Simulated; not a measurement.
# BHLYP/6-31G(d) (spherical functions) run of C3H3NS (thiazole)

Aim: the electronic atomisation energy of C3H3NS (thiazole) at BHLYP/6-31G* (spherical functions), from 5 runs. 

The results are computed with an electronic-structure code.

## Step 1: The molecule

The species is C3H3NS (8 atoms), typed as a singlet with charge 0. As SMILES, `c1cscn1`. Geometry: relaxed at PBE0-D4/def2-TZVP.

Bond lengths: C1–C2 1.361 Å, C2–S3 1.704 Å, S3–C4 1.716 Å, C1–N5 1.363 Å, C4–N5 1.296 Å, C1–H6 1.082 Å, C2–H7 1.079 Å, C4–H8 1.082 Å. Some angles: C1–C2–S3 109.5°, C2–C1–N5 115.8°, C2–S3–C4 89.4°, S3–C4–N5 115.0°, C1–N5–C4 110.4°, C1–C2–H7 128.7°, S3–C2–H7 121.8°, C2–C1–H6 124.8°, N5–C1–H6 119.4°, S3–C4–H8 121.0°.

## Step 2: A single-point energy at BHLYP/6-31G(d) (spherical functions)

The input, input.yaml:

```yaml
crystal:
  periodic: [false, false, false]
  atoms:
    - {symbol: C, position_ang: [-0.315900, 0.794600, 0.466600]}
    - {symbol: C, position_ang: [0.996500, 0.480400, 0.288700]}
    - {symbol: S, position_ang: [1.117900, -0.982000, -0.578300]}
    - {symbol: C, position_ang: [-0.594400, -1.067400, -0.640100]}
    - {symbol: N, position_ang: [-1.212700, -0.085900, -0.061700]}
    - {symbol: H, position_ang: [-0.675700, 1.673200, 0.985500]}
    - {symbol: H, position_ang: [1.870300, 1.021500, 0.615600]}
    - {symbol: H, position_ang: [-1.093800, -1.891400, -1.132100]}
basis:
  gaussian: {orbitals: 6-31G_st_-spherical.json}
magnetization: {spin_polarized: false, initial_magnetization: 0}
hamiltonian: {xc: {name: BHLYP}}
accuracy: high
output: {orbitals: {seedname: orbitals}}
```

The basis set 6-31G* is read from a file made from the Basis Set Exchange's data (not shown).

Launch:

```sh
$ dft run input.yaml --threads 1 --pin off --max-ram 3480MiB --events-out events.jsonl --progress --plain --runs-dir runs
```

Log:

```text
Warning: RAYON_NUM_THREADS=1 ignored (pool sized by the plan → 1); use --threads N
Functional definition: BHLYP
  name "BHLYP"
  parameter a = 0.5
  exchange = (1 - a)*b88_x + a*exact_x
  correlation = lyp_c
1919 factors; integrals over basis functions are off by at most 3.9e-9 eV
mean field evaluation 1: about -15476.7234 eV, gradient 3.9e1 eV
mean field evaluation 2: about -15474.5614 eV, gradient 4.9e1 eV
mean field evaluation 4: about -15480.3987 eV, gradient 2.9e0 eV
mean field evaluation 8: about -15481.0134 eV, gradient 3.9e-1 eV
mean field evaluation 16: about -15481.0138 eV, gradient 4.2e-4 eV
mean field -15481.01376824 eV, -568.9167625750 hartree, gradient 8.5e-8 eV, S^2 0.000000; 0 other end points of the search recorded, 0 dependent functions left out
reference -15481.01379002 eV, -568.9167633751 hartree; 22, 22 occupied and 58, 58 virtual orbitals, 1919 factors
Total energy: -15481.01379002 eV, -568.9167633751 hartree
```

It took 8.7 s on 1 thread of Arm Neoverse V1, shared host; peak memory 0.26 GiB.

## Step 3: The C atom, same level

The input, molecule.yaml:

```yaml
crystal:
  periodic: [false, false, false]
  atoms:
    - {symbol: C, position_ang: [0.000000, 0.000000, 0.000000]}
basis:
  gaussian:
    orbitals: 6-31G_st_-spherical.json
magnetization:
  spin_polarized: true
  initial_magnetization: 2
hamiltonian:
  xc: {name: BHLYP}
accuracy: high
```

The basis set 6-31G* is read from a file made from the Basis Set Exchange's data (not shown).

Run the same way, it converges to -37.83454 Eh (log not shown).

## Step 4: The H atom at the same level

The input, in.yaml:

```yaml
crystal:
  periodic: [false, false, false]
  atoms:
    - {symbol: H, position_ang: [0.000000, 0.000000, 0.000000]}
basis:
  gaussian:
    orbitals: "6-31G*"
total_charge: 0
magnetization:
  spin_polarized: true
  initial_magnetization: 1
hamiltonian:
  xc: {name: BHLYP}
accuracy: high
```

Run the same way, it converges to -0.49683 Eh (log not shown).

## Step 5: The N atom, same level

The input, in.yaml:

```yaml
crystal:
  periodic: [false, false, false]
  atoms:
    - {symbol: "N", position_ang: [0.000000, 0.000000, 0.000000]}
basis:
  gaussian:
    orbitals: 6-31G_st_-spherical.json
magnetization:
  spin_polarized: true
  initial_magnetization: 3
hamiltonian:
  xc: {name: BHLYP}
accuracy: high
```

The basis set 6-31G* is read from a file made from the Basis Set Exchange's data (not shown).

Run the same way, it converges to -54.57155 Eh (log not shown).

## Step 6: The S atom, same level

The input, input.yaml:

```yaml
basis:
  gaussian:
    orbitals: 6-31G_st_-spherical.json
crystal:
  periodic: [false, false, false]
  atoms:
    - {symbol: S, position_ang: [0.000000, 0.000000, 0.000000]}
magnetization:
  spin_polarized: true
  initial_magnetization: 2
hamiltonian:
  xc: {name: BHLYP}
accuracy: high
```

The basis set 6-31G* is read from a file made from the Basis Set Exchange's data (not shown).

Run the same way, it converges to -398.09303 Eh (log not shown).

## Step 7: What came out

Level: BHLYP/6-31G* (spherical functions).

| quantity | value |
| --- | --- |
| molecule: total energy | -568.91676 Eh |
| molecule: HOMO energy | -8.01 eV |
| molecule: LUMO energy | 0.60 eV |
| molecule: HOMO–LUMO gap | 8.61 eV |
| C atom: total energy | -37.83454 Eh |
| C atom: ⟨S²⟩ | 2.003 |
| H atom: total energy | -0.49683 Eh |
| H atom: ⟨S²⟩ | 0.750 |
| N atom: total energy | -54.57155 Eh |
| N atom: ⟨S²⟩ | 3.753 |
| S atom: total energy | -398.09303 Eh |
| S atom: ⟨S²⟩ | 2.003 |
| electronic atomisation energy | 34.233 eV |

Taking the molecule apart into free atoms costs 34.23 eV (3303 kJ/mol), before zero-point energy and without spin-orbit coupling.
